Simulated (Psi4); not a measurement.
**GeNH4Cl (SMILES [NH2][GeH2][Cl]) at SVWN5/cc-pVDZ**

Aim: the energy change on altering one bond length of GeNH4Cl at SVWN5/cc-pVDZ, from 2 runs. 

Program for the calculation: Psi4 1.11.

7 further runs of the same task are left out: 5 that didn't finish, 2 set aside as unsound or not needed. Runs told in other sessions of the task aren't counted.

**1. The molecule**

GeNH4Cl: 7 atoms, total charge 0, spin state singlet. SMILES: `[NH2][GeH2][Cl]`. The shape is that of a PBE0-D4/def2-TZVP optimisation. This is one conformer, not always the lowest.

Bond lengths: N1–Ge2 1.818 Å, Ge2–Cl3 2.176 Å, N1–H4 1.010 Å, N1–H5 1.010 Å, Ge2–H6 1.530 Å, Ge2–H7 1.530 Å. Angles: N1–Ge2–Cl3 112.8°, N1–Ge2–H6 108.7°, N1–Ge2–H7 108.7°, Cl3–Ge2–H6 105.8°, Cl3–Ge2–H7 105.8°, Ge2–N1–H4 115.0°, Ge2–N1–H5 115.0°, H6–Ge2–H7 115.1°, H4–N1–H5 109.1°.

**2. Energy and forces at SVWN5/cc-pVDZ**

Input file input.dat:

```
memory 2.2 GB

molecule m {
  0 1
  N
  Ge 1 1.817825
  Cl 2 2.17566 1 112.79902
  H 1 1.01041 2 114.97642 3 63.95289
  H 1 1.010337 4 109.06445 2 130.83004
  H 2 1.529861 1 108.67206 5 179.00947
  H 2 1.529784 6 115.10104 1 122.11281
  symmetry c1
}

set basis cc-pVDZ
set puream true
set e_convergence 1e-09
set d_convergence 1e-08
set scf_type pk
set dft_radial_points 99
set dft_spherical_points 590

e_tot, wfn = gradient('scf', dft_functional={"name": "SVWN5", "x_functionals": {"LDA_X": {}}, "c_functionals": {"LDA_C_VWN": {}}}, return_wfn=True)
oeprop(wfn, 'MULLIKEN_CHARGES', 'MAYER_INDICES', 'LOWDIN_CHARGES')
```

Command:

```sh
$ psi4 -n 1 input.dat output.dat
```

output.dat (excerpt; [...] marks lines left out):

```text
[...]
  Running in c1 symmetry.
[...]
  Nuclear repulsion =  274.823488918745738
[...]
  Multiplicity = 1
[...]
  Nalpha       = 30
  Nbeta        = 30
[...]
    Number of basis functions: 79
[...]
   @RKS iter   1: -2588.36993795544367   -2.43538e+00   1.69149e-02 DIIS/ADIIS
[...]
   @RKS iter  12: -2589.26993902893219    0.00000e+00   4.93445e-09 DIIS
[...]
    Orbital Energies [Eh]
    ---------------------
    Doubly Occupied:
       1A   -396.371270     2A   -100.282210     3A    -49.144256
       4A    -43.816115     5A    -43.815066     6A    -43.814929
       7A    -13.862688     8A     -9.111460     9A     -6.969314
      10A     -6.961925    11A     -6.961589    12A     -5.987483
      13A     -4.223256    14A     -4.219904    15A     -4.218991
      16A     -1.144637    17A     -1.143450    18A     -1.141170
      19A     -1.139340    20A     -1.139004    21A     -0.778357
      22A     -0.722832    23A     -0.512499    24A     -0.447986
      25A     -0.364548    26A     -0.333281    27A     -0.329744
      28A     -0.270512    29A     -0.259428    30A     -0.233436
[...]
  @RKS Final Energy: -2589.26993902893219
   => Energetics <=
    Nuclear Repulsion Energy =            274.8234889187457384
    One-Electron Energy =               -4153.9304371897014789
    Two-Electron Energy =                1400.3733550764011397
    DFT Exchange-Correlation Energy =    -110.5363458343778831
    Empirical Dispersion Energy =           0.0000000000000000
    VV10 Nonlocal Energy =                  0.0000000000000000
    Total Energy =                      -2589.2699390289321855
[...]
 Multipole Moments:
 ------------------------------------------------------------------------------------
     Multipole            Electronic (a.u.)      Nuclear  (a.u.)        Total (a.u.)
 ------------------------------------------------------------------------------------
 L = 1.  Multiply by 2.5417464519 to convert [e a0] to [Debye]
 Dipole X            :          0.0002196           -0.0001426            0.0000770
 Dipole Y            :          1.6699110           -1.2716130            0.3982980
 Dipole Z            :          3.3629269           -4.0310629           -0.6681360
 Magnitude           :                                                    0.7778477
[...]
  -Total Gradient:
     Atom            X                  Y                   Z
    ------   -----------------  -----------------  -----------------
       1        0.000052003417    -0.014471436800    -0.013346009089
       2        0.000025991774     0.001096238679     0.004832973408
       3       -0.000000428167     0.003486564402    -0.001827007302
       4        0.013160784572     0.006517017551     0.005693359679
       5       -0.013216248525     0.006542529908     0.005723588185
       6        0.002969466477    -0.001575994649    -0.000524418529
       7       -0.002991568359    -0.001587350184    -0.000529733204
[...]
  Mulliken Charges: (a.u.)
   Center  Symbol    Alpha    Beta     Spin     Total
       1     N     3.64174  3.64174  0.00000 -0.28348
       2    GE    15.88238 15.88238  0.00000  0.23524
       3    CL     8.62352  8.62352  0.00000 -0.24705
       4     H     0.43272  0.43272  0.00000  0.13456
       5     H     0.43273  0.43273  0.00000  0.13453
       6     H     0.49345  0.49345  0.00000  0.01309
       7     H     0.49345  0.49345  0.00000  0.01310
   Total alpha = 30.00000, Total beta = 30.00000, Total charge = -0.00000
  Lowdin Charges: (a.u.)
[...]
```

It took 81 s on 1 thread of Intel Xeon Platinum 8375C at 2.90GHz (Ice Lake), shared host; peak memory 0.71 GiB.

**3. The distorted shape: a single-point energy at SVWN5/cc-pVDZ**

Input file calc.dat:

```
memory 2200 mb

molecule geom {
  0 1
  N     -1.443071     0.486499    -0.320787
  Ge    -0.070271    -0.025701     0.755113
  Cl    -0.255671    -2.083601     1.436413
  H     -2.351071     0.497799     0.122313
  H     -1.509071    -0.014301    -1.195787
  H     -0.090871     0.835899     2.019113
  H      1.880200     0.061300    -0.450600
  symmetry c1
  no_reorient
  no_com
}

set basis cc-pVDZ
set puream true
set e_convergence 1e-09
set d_convergence 1e-08
set scf_type pk
set dft_radial_points 99
set dft_spherical_points 590

e, wfn = energy("scf", dft_functional={"name": "SVWN5", "x_functionals": {"LDA_X": {}}, "c_functionals": {"LDA_C_VWN": {}}}, return_wfn=True)
```

Command:

```sh
$ psi4 -i calc.dat -o calc.out -n 1
```

calc.out (excerpt; [...] marks lines left out):

```text
[...]
  Running in c1 symmetry.
[...]
  Nuclear repulsion =  270.292811220278111
[...]
  Multiplicity = 1
[...]
  Nalpha       = 30
  Nbeta        = 30
[...]
    Number of basis functions: 79
[...]
   @RKS iter   1: -2588.10903611893582   -2.37736e+00   1.72639e-02 ADIIS/DIIS
[...]
   @RKS iter  13: -2589.20287845802477   -8.64020e-12   9.61457e-09 DIIS
[...]
    Orbital Energies [Eh]
    ---------------------
    Doubly Occupied:
       1A   -396.391089     2A   -100.294232     3A    -49.162109
       4A    -43.834294     5A    -43.833481     6A    -43.832726
       7A    -13.871547     8A     -9.123317     9A     -6.981292
      10A     -6.973759    11A     -6.973438    12A     -6.003697
      13A     -4.238919    14A     -4.236685    15A     -4.234945
      16A     -1.159574    17A     -1.158095    18A     -1.156303
      19A     -1.155020    20A     -1.154113    21A     -0.786484
      22A     -0.732770    23A     -0.506851    24A     -0.454127
      25A     -0.371746    26A     -0.341797    27A     -0.297956
      28A     -0.277294    29A     -0.246938    30A     -0.240725
[...]
  @RKS Final Energy: -2589.20287845802477
   => Energetics <=
    Nuclear Repulsion Energy =            270.2928112202781108
    One-Electron Energy =               -4144.2054234494389675
    Two-Electron Energy =                1395.1297869815521153
    DFT Exchange-Correlation Energy =    -110.4200532104158867
    Empirical Dispersion Energy =           0.0000000000000000
    VV10 Nonlocal Energy =                  0.0000000000000000
    Total Energy =                      -2589.2028784580247702
[...]
 Multipole Moments:
 ------------------------------------------------------------------------------------
     Multipole            Electronic (a.u.)      Nuclear  (a.u.)        Total (a.u.)
 ------------------------------------------------------------------------------------
 L = 1.  Multiply by 2.5417464519 to convert [e a0] to [Debye]
 Dipole X            :         34.7603928          -35.4652253           -0.7048325
 Dipole Y            :         59.9090625          -59.4459821            0.4630804
 Dipole Z            :        -88.7073837           88.4999695           -0.2074142
 Magnitude           :                                                    0.8684774
[...]
```

It took 28 s on 1 thread of Intel Xeon Platinum 8375C at 2.90GHz (Ice Lake), shared host; peak memory 0.7 GiB.

**4. Results**

At SVWN5/cc-pVDZ:

| quantity | value |
| --- | --- |
| first shape: total energy | -2589.26994 Eh |
| first shape: dipole moment | 1.98 D |
| first shape: HOMO energy | -6.35 eV |
| first shape: LUMO energy | -0.63 eV |
| first shape: HOMO–LUMO gap | 5.72 eV |
| first shape: largest force on an atom | 1.012 eV/Å |
| distorted shape: total energy | -2589.20288 Eh |
| distorted shape: dipole moment | 2.21 D |
| distorted shape: HOMO energy | -6.55 eV |
| distorted shape: LUMO energy | -2.89 eV |
| distorted shape: HOMO–LUMO gap | 3.66 eV |
| energy change with the Ge2–H7 bond stretched from 1.530 to 2.295 Å | 1.825 eV |

**Reading.** One bond (distorted shape) is far stretched, which a spin-restricted single reference describes badly; a broken-symmetry solution may lie lower. With the Ge2–H7 bond stretched from 1.530 to 2.295 Å the energy rises by 1.82 eV (176 kJ/mol). The first shape isn't relaxed at this level, so the change isn't measured from a minimum. A restricted reference can't describe the breaking bond well at this length. The largest force (first shape) is 1.01 eV/Å: the shape isn't a stationary point for this species at this level. Mulliken charges (first shape) run from -0.28 on N1 to +0.24 on Ge2. With no_com the log's rotational constants are taken about the origin, not the centre of mass, so they aren't the molecule's.
